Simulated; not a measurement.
**Exchange and kinetic functionals tested on atomic densities: Lr³⁺, Al³⁺, P³⁺, Kr, Sr, Cs⁺**

An exercise on one series of results from a longer session: the logs are not shown, and one member is left open.

Program: a radial shooting solver on a logarithmic mesh, Libxc functionals. Level of theory: non-relativistic Kohn-Sham, r2SCAN, spin-polarised, spherical densities, point nucleus. These are calculated values, not measurements, unless marked.

**Starting point**

| Quantity | Value |
| --- | --- |
| species | Lr³⁺ ([Rn] 5f14), Al³⁺ ([Ne]), P³⁺ ([Ne] 3s2), Kr ([Kr]), Sr ([Kr] 5s2), Cs⁺ ([Xe]) |

The first run:

The run's settings:

```text
Z 103
configuration [Rn] 5f14
relativity non-relativistic
functional r2scan,r2scan
spin polarised
nucleus point
```

Steps of the session up to this table: Lr³⁺, [Rn] 5f14.

One of the session's tables, all rows but one given; the rest of the session is left out.

From the orbitals of this run (lengths in bohr):

| level | <r> | outermost maximum (interpolated) | 90 % within | nodes |
| --- | --- | --- | --- | --- |
| 4d | 0.3055 | 0.285 | 0.448 | 1 |
| 4f | ? | ? | ? | ? |
| 5s | 0.6335 | 0.606 | 0.890 | 4 |
| 5p | 0.6541 | 0.619 | 0.926 | 3 |
| 5d | 0.7078 | 0.649 | 1.02 | 2 |
| 6s | 1.434 | 1.30 | 2.04 | 5 |
| 6p | 1.590 | 1.41 | 2.28 | 4 |
| 5f | 0.9169 | 0.734 | 1.43 | 1 |

**Question.** Estimate the row for 4f.

**Answer.** <r>: 0.2859; outermost maximum (interpolated): 0.237; 90 % within: 0.435; nodes: 0. In the column «<r>» it is the lowest.

Time and hardware: 6 timed runs behind this took 0.09 to 0.29 s of wall time each (median 0.18 s), on one thread (processor not recorded).
